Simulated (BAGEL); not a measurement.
# CH3FGeO (SMILES C[O][Ge][F]) at HF/6-31G(d) (density fitting with qzvpp-jkfit, spherical functions)

Aim: the vertical singlet–triplet gap of CH3FGeO at HF/6-31G* (density fitting with qzvpp-jkfit, spherical functions), from 2 runs. 

Program for the calculation: BAGEL 1.2.2.

2 further runs of the same task are left out: 2 set aside as unsound or not needed.

## Step 1: The molecule

The species is CH3FGeO (7 atoms), meant as a singlet with charge 0. SMILES: `C[O][Ge][F]`. Geometry: relaxed at PBE0-D4/def2-TZVP. This is one conformer, not always the lowest.

Bond lengths: C1–O2 1.413 Å, O2–Ge3 1.764 Å, Ge3–F4 1.768 Å, C1–H5 1.092 Å, C1–H6 1.093 Å, C1–H7 1.093 Å. Angles: C1–O2–Ge3 128.6°, O2–Ge3–F4 99.1°, O2–C1–H5 112.1°, O2–C1–H6 109.1°, O2–C1–H7 109.0°, H5–C1–H6 109.1°, H5–C1–H7 109.1°, H6–C1–H7 108.4°.

## Step 2: A single-point energy at HF/6-31G(d) (density fitting with qzvpp-jkfit, spherical functions)

calc.json

```json
{ "bagel" : [

{
  "title" : "molecule",
  "basis" : "6-31gs.json",
  "df_basis" : "qzvpp-jkfit",
  "angstrom" : true,
  "geometry" : [
    { "atom" : "C", "xyz" : [      -0.504800,       0.491500,       0.394900 ] },
    { "atom" : "O", "xyz" : [       0.412400,       0.624200,      -0.671900 ] },
    { "atom" : "Ge", "xyz" : [       1.441700,      -0.610700,      -1.398400 ] },
    { "atom" : "F", "xyz" : [       0.967400,      -1.990600,      -0.400200 ] },
    { "atom" : "H", "xyz" : [      -0.548500,      -0.532200,       0.773800 ] },
    { "atom" : "H", "xyz" : [      -0.208000,       1.161100,       1.206600 ] },
    { "atom" : "H", "xyz" : [      -1.498700,       0.788500,       0.049700 ] }
  ]
},

{ "title" : "hf", "charge" : 0 },

{ "title" : "print", "file" : "orbitals.molden", "orbitals" : true }

]}
```

The basis set 6-31G* is read from a file made from the Basis Set Exchange's data (not shown).

On the command line:

```console
$ BAGEL_NUM_THREADS=1 BAGEL calc.json > calc.out
```

The program printed:

```text
* using 1 threads per process

  ===============================================================
  ===============================================================

  *** Geometry ***

  { "atom" : "C", "xyz" : [     -0.953934,      0.928800,      0.746253 ] },
  { "atom" : "O", "xyz" : [      0.779323,      1.179567,     -1.269707 ] },
  { "atom" : "Ge", "xyz" : [      2.724418,     -1.154056,     -2.642593 ] },
  { "atom" : "F", "xyz" : [      1.828121,     -3.761689,     -0.756268 ] },
  { "atom" : "H", "xyz" : [     -1.036515,     -1.005712,      1.462270 ] },
  { "atom" : "H", "xyz" : [     -0.393063,      2.194161,      2.280144 ] },
  { "atom" : "H", "xyz" : [     -2.832133,      1.490049,      0.093919 ] },

  Number of auxiliary basis functions:      549

  Since a DF basis is specified, we compute 2- and 3-index integrals:
    o Being stored without compression. Storage requirement is 0.028 GB

  Number of basis functions:       80
  Number of electrons      :       58

    * METHOD: MOLECULE                             0.34

  *** RHF ***

  === Nuclear Repulsion ===
   275.6898034209

      * DIIS with orbital gradients will be used.

  === RHF iteration (6-31gs.json) ===
      0      -2288.75660664          0.02248537           0.10
      1      -2288.89550559          0.01786279           0.09
      2      -2289.03346350          0.00142307           0.09
      3      -2289.03504543          0.00068736           0.09
      4      -2289.03529706          0.00014766           0.09
      5      -2289.03532544          0.00005452           0.09
      6      -2289.03532829          0.00002733           0.09
      7      -2289.03532903          0.00000702           0.09
      8      -2289.03532907          0.00000344           0.09
      9      -2289.03532908          0.00000111           0.09
     10      -2289.03532908          0.00000063           0.09
     11      -2289.03532909          0.00000021           0.09
     12      -2289.03532909          0.00000010           0.09
     13      -2289.03532909          0.00000004           0.09
     14      -2289.03532909          0.00000002           0.10
     15      -2289.03532909          0.00000001           0.10
    * SCF iteration converged.

    * Permanent dipole moment:
           (    0.017310,    -0.253960,     0.067707) a.u.

    * METHOD: HF                                   1.77

    * METHOD: PRINT                                0.02

  ===============================================================
```

Wall time 2.2 s (1 thread of Arm Neoverse V1, shared host); peak memory 0.13 GiB.

## Step 3: The triplet, same level

input.json

```json
{ "bagel" : [

{
  "title" : "molecule",
  "basis" : "6-31gs.json",
  "df_basis" : "qzvpp-jkfit",
  "angstrom" : "true",
  "geometry" : [
    { "atom" : "C", "xyz" : [      -0.504800,       0.491500,       0.394900 ] },
    { "atom" : "O", "xyz" : [       0.412400,       0.624200,      -0.671900 ] },
    { "atom" : "Ge", "xyz" : [       1.441700,      -0.610700,      -1.398400 ] },
    { "atom" : "F", "xyz" : [       0.967400,      -1.990600,      -0.400200 ] },
    { "atom" : "H", "xyz" : [      -0.548500,      -0.532200,       0.773800 ] },
    { "atom" : "H", "xyz" : [      -0.208000,       1.161100,       1.206600 ] },
    { "atom" : "H", "xyz" : [      -1.498700,       0.788500,       0.049700 ] }
  ]
},

{ "title" : "uhf", "nopen" : 2 },

{ "title" : "print", "file" : "orbitals.molden", "orbitals" : "true" }

]}
```

The basis set 6-31G* is read from a file made from the Basis Set Exchange's data (not shown).

On the command line:

```console
$ BAGEL_NUM_THREADS=1 BAGEL input.json > input.out
```

The program printed:

```text
* using 1 threads per process

  ===============================================================
  ===============================================================

  *** Geometry ***

  { "atom" : "C", "xyz" : [     -0.953934,      0.928800,      0.746253 ] },
  { "atom" : "O", "xyz" : [      0.779323,      1.179567,     -1.269707 ] },
  { "atom" : "Ge", "xyz" : [      2.724418,     -1.154056,     -2.642593 ] },
  { "atom" : "F", "xyz" : [      1.828121,     -3.761689,     -0.756268 ] },
  { "atom" : "H", "xyz" : [     -1.036515,     -1.005712,      1.462270 ] },
  { "atom" : "H", "xyz" : [     -0.393063,      2.194161,      2.280144 ] },
  { "atom" : "H", "xyz" : [     -2.832133,      1.490049,      0.093919 ] },

  Number of auxiliary basis functions:      549

  Since a DF basis is specified, we compute 2- and 3-index integrals:
    o Being stored without compression. Storage requirement is 0.028 GB

  Number of basis functions:       80
  Number of electrons      :       58

    * METHOD: MOLECULE                             0.34

  *** Open-shell HF ***

  === Nuclear Repulsion ===
   275.6898034209

      * DIIS with orbital gradients will be used.

  === UHF iteration (6-31gs.json) ===
      0      -2288.66176317          0.04079355           0.20
      1      -2288.80971587          0.03024865           0.19
      2      -2288.87234231          0.02099284           0.19
      3      -2288.92420023          0.00131994           0.19
      4      -2288.92549145          0.00078428           0.18
      5      -2288.92594225          0.00033313           0.18
      6      -2288.92616255          0.00019943           0.18
      7      -2288.92623395          0.00010198           0.18
      8      -2288.92626771          0.00003411           0.19
      9      -2288.92627536          0.00001684           0.20
     10      -2288.92627743          0.00000976           0.20
     11      -2288.92627820          0.00000470           0.20
     12      -2288.92627834          0.00000168           0.19
     13      -2288.92627835          0.00000088           0.19
     14      -2288.92627835          0.00000053           0.20
     15      -2288.92627836          0.00000030           0.19
     16      -2288.92627836          0.00000018           0.19
     17      -2288.92627836          0.00000009           0.19
     18      -2288.92627836          0.00000006           0.20
     19      -2288.92627836          0.00000004           0.19
     20      -2288.92627836          0.00000003           0.20
     21      -2288.92627836          0.00000002           0.20
     22      -2288.92627836          0.00000001           0.20
    * SCF iteration converged.

    * S^2 (UHF) is 2.0057

    * Permanent dipole moment:
           (   -0.317322,    -0.247731,     0.438850) a.u.

    * METHOD: UHF                                  4.72

    * METHOD: PRINT                                0.02

  ===============================================================
```

It took 5.4 s on 1 thread of Arm Neoverse V1, shared host; peak memory 0.13 GiB.

## Step 4: Outcome

Level: HF/6-31G* (density fitting with qzvpp-jkfit, spherical functions).

| quantity | value |
| --- | --- |
| singlet: total energy | -2289.03533 Eh |
| singlet: dipole moment | 0.67 D |
| singlet: HOMO energy | -10.82 eV |
| singlet: LUMO energy | 1.12 eV |
| singlet: HOMO–LUMO gap | 11.93 eV |
| triplet: total energy | -2288.92628 Eh |
| triplet: dipole moment | 1.51 D |
| triplet: ⟨S²⟩ | 2.006 |
| vertical energy of the triplet above the singlet | 2.967 eV |

**Reading.** At this shape the triplet lies 2.97 eV (68 kcal/mol) above the singlet.
